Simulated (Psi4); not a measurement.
# CaF (SMILES [F][Ca]): U-wB97X-D/cc-pVDZ (sweep point 5)

Aim: the vertical doublet–quartet gap of CaF at U-wB97X-D/cc-pVDZ (sweep point 5), from 2 runs. The job is set up through a Python script.

The results are computed with Psi4 1.11.

## (1) The molecule

The species is CaF (2 atoms), meant as a doublet with charge 0. SMILES: `[F][Ca]`. The shape is that of a PBE0-D4/def2-TZVP optimisation.

Bond lengths: F1–Ca2 1.950 Å.

## (2) A single-point energy at U-wB97X-D/cc-pVDZ (sweep point 5)

calc.py reads:

```python
import psi4

psi4.set_memory('1600 MB')
psi4.set_num_threads(1)
psi4.core.set_output_file('psi4.out', False)

geom = psi4.geometry("""
0 2
F      0.000000     0.000000    -0.048360
Ca     0.000000     0.000000     1.901310
symmetry c1
""")

options = {'basis': 'cc-pVDZ', 'reference': 'uks', 'puream': True, 'scf_type': 'pk', 'dft_radial_points': 99, 'dft_spherical_points': 590, 'maxiter': 100}
psi4.set_options(options)

e, wfn = psi4.energy("wb97x-d", return_wfn=True)
print('E =', round(e, 9))
```

Command:

```
$ python calc.py
```

psi4.out:

```text
[...]
  Running in c1 symmetry.
[...]
  Nuclear repulsion =   48.855394974841907
[...]
  Multiplicity = 2
[...]
  Nalpha       = 15
  Nbeta        = 14
[...]
    Number of basis functions: 41
[...]
   @UKS iter   1:  -777.31980815932275   -5.94455e-01   1.44044e-02 DIIS/ADIIS
[...]
   @UKS iter  10:  -777.46271894463359   -1.58894e-08   4.98872e-07 DIIS
[...]
   @S^2 Observed:                7.502871882E-01
[...]
    Orbital Energies [Eh]
    ---------------------
    Alpha Occupied:
       1A   -145.541391     2A    -24.719474     3A    -15.545028
       4A    -12.659706     5A    -12.659706     6A    -12.657514
       7A     -1.899309     8A     -1.213374     9A     -1.166069
      10A     -1.166069    11A     -1.098788    12A     -0.423239
      13A     -0.415979    14A     -0.415979    15A     -0.205113
    Alpha Virtual:
      16A      0.008393    17A      0.008393    18A      0.029973
      19A      0.056681    20A      0.056682    21A      0.097479
      22A      0.097479    23A      0.105195    24A      0.120728
      25A      0.170604    26A      0.170604    27A      0.185536
[...]
  @UKS Final Energy:  -777.46271894463359
   => Energetics <=
    Nuclear Repulsion Energy =             48.8553949748419072
    One-Electron Energy =               -1165.8278653200090957
    Two-Electron Energy =                 373.5871429862451123
    DFT Exchange-Correlation Energy =     -34.0773411500658625
    Empirical Dispersion Energy =          -0.0000504356453940
    VV10 Nonlocal Energy =                  0.0000000000000000
    Total Energy =                       -777.4627189446334796
[...]
 Multipole Moments:
 ------------------------------------------------------------------------------------
     Multipole            Electronic (a.u.)      Nuclear  (a.u.)        Total (a.u.)
 ------------------------------------------------------------------------------------
 L = 1.  Multiply by 2.5417464519 to convert [e a0] to [Debye]
 Dipole X            :         -0.0000000            0.0000000           -0.0000000
 Dipole Y            :         -0.0000000            0.0000000           -0.0000000
 Dipole Z            :         -0.2775071            1.2687987            0.9912916
 Magnitude           :                                                    0.9912916
[...]
```

On the terminal:

```text
E = -777.462718945
```

It took 14 s on 1 thread of Intel Xeon at 2.70GHz, shared host; peak memory 0.54 GiB.

## (3) The quartet at the same level

caf.py reads:

```python
import psi4

psi4.set_memory('1600 MB')
psi4.set_num_threads(1)
psi4.set_output_file('caf.out', False)

m = psi4.geometry("""
0 4
F      0.000000     0.000000    -0.048360
Ca     0.000000     0.000000     1.901310
symmetry c1
""")

options = {'basis': 'cc-pVDZ', 'reference': 'uks', 'puream': True, 'scf_type': 'pk', 'dft_radial_points': 99, 'dft_spherical_points': 590, 'maxiter': 100}
psi4.set_options(options)

e_tot = psi4.energy('WB97X-D')
print('E =', round(e_tot, 9))
```

Command:

```
$ python caf.py
```

caf.out:

```text
[...]
  Running in c1 symmetry.
[...]
  Nuclear repulsion =   48.855394974841907
[...]
  Multiplicity = 4
[...]
  Nalpha       = 16
  Nbeta        = 13
[...]
    Number of basis functions: 41
[...]
   @UKS iter   1:  -777.12569541948415   -4.00342e-01   3.51456e-03 DIIS/ADIIS
[...]
   @UKS iter   9:  -777.13755338058218   -7.18708e-08   9.88704e-07 DIIS
[...]
   @S^2 Observed:                3.751635663E+00
[...]
    Orbital Energies [Eh]
    ---------------------
    Alpha Occupied:
       1A   -145.452490     2A    -25.043814     3A    -15.448892
       4A    -12.566805     5A    -12.561839     6A    -12.561839
       7A     -1.831558     8A     -1.465534     9A     -1.112604
      10A     -1.095197    11A     -1.095197    12A     -0.758636
      13A     -0.678130    14A     -0.678130    15A     -0.175685
      16A     -0.116293
    Alpha Virtual:
      17A      0.018066    18A      0.018066    19A      0.031304
      20A      0.097890    21A      0.099094    22A      0.102691
      23A      0.102691    24A      0.136226    25A      0.177573
[...]
  @UKS Final Energy:  -777.13755338058218
   => Energetics <=
    Nuclear Repulsion Energy =             48.8553949748419072
    One-Electron Energy =               -1164.6283461035629898
    Two-Electron Energy =                 372.6559146485971610
    DFT Exchange-Correlation Energy =     -34.0204664648126354
    Empirical Dispersion Energy =          -0.0000504356453940
    VV10 Nonlocal Energy =                  0.0000000000000000
    Total Energy =                       -777.1375533805820623
[...]
 Multipole Moments:
 ------------------------------------------------------------------------------------
     Multipole            Electronic (a.u.)      Nuclear  (a.u.)        Total (a.u.)
 ------------------------------------------------------------------------------------
 L = 1.  Multiply by 2.5417464519 to convert [e a0] to [Debye]
 Dipole X            :         -0.0000000            0.0000000           -0.0000000
 Dipole Y            :         -0.0000000            0.0000000           -0.0000000
 Dipole Z            :         -2.0825618            1.2687987           -0.8137631
 Magnitude           :                                                    0.8137631
[...]
```

Standard output:

```text
E = -777.137553381
```

Wall time 14 s (1 thread of Intel Xeon at 2.70GHz, shared host); peak memory 0.54 GiB.

## (4) Results

At U-wB97X-D/cc-pVDZ (sweep point 5):

```
                                        quantity          value
                           doublet: total energy  -777.46272 Eh
                          doublet: dipole moment         2.52 D
     doublet: HOMO energy (highest over α and β)       -5.58 eV
      doublet: LUMO energy (lowest over α and β)        0.23 eV
                      doublet: dispersion energy   -0.13 kJ/mol
                                   doublet: ⟨S²⟩          0.750
                           quartet: total energy  -777.13755 Eh
                          quartet: dipole moment         2.07 D
     quartet: HOMO energy (highest over α and β)       -3.16 eV
                      quartet: dispersion energy   -0.13 kJ/mol
                                   quartet: ⟨S²⟩          3.752
vertical energy of the quartet above the doublet       8.848 eV
```

In words: At this shape the quartet lies 8.85 eV (854 kJ/mol) above the doublet.
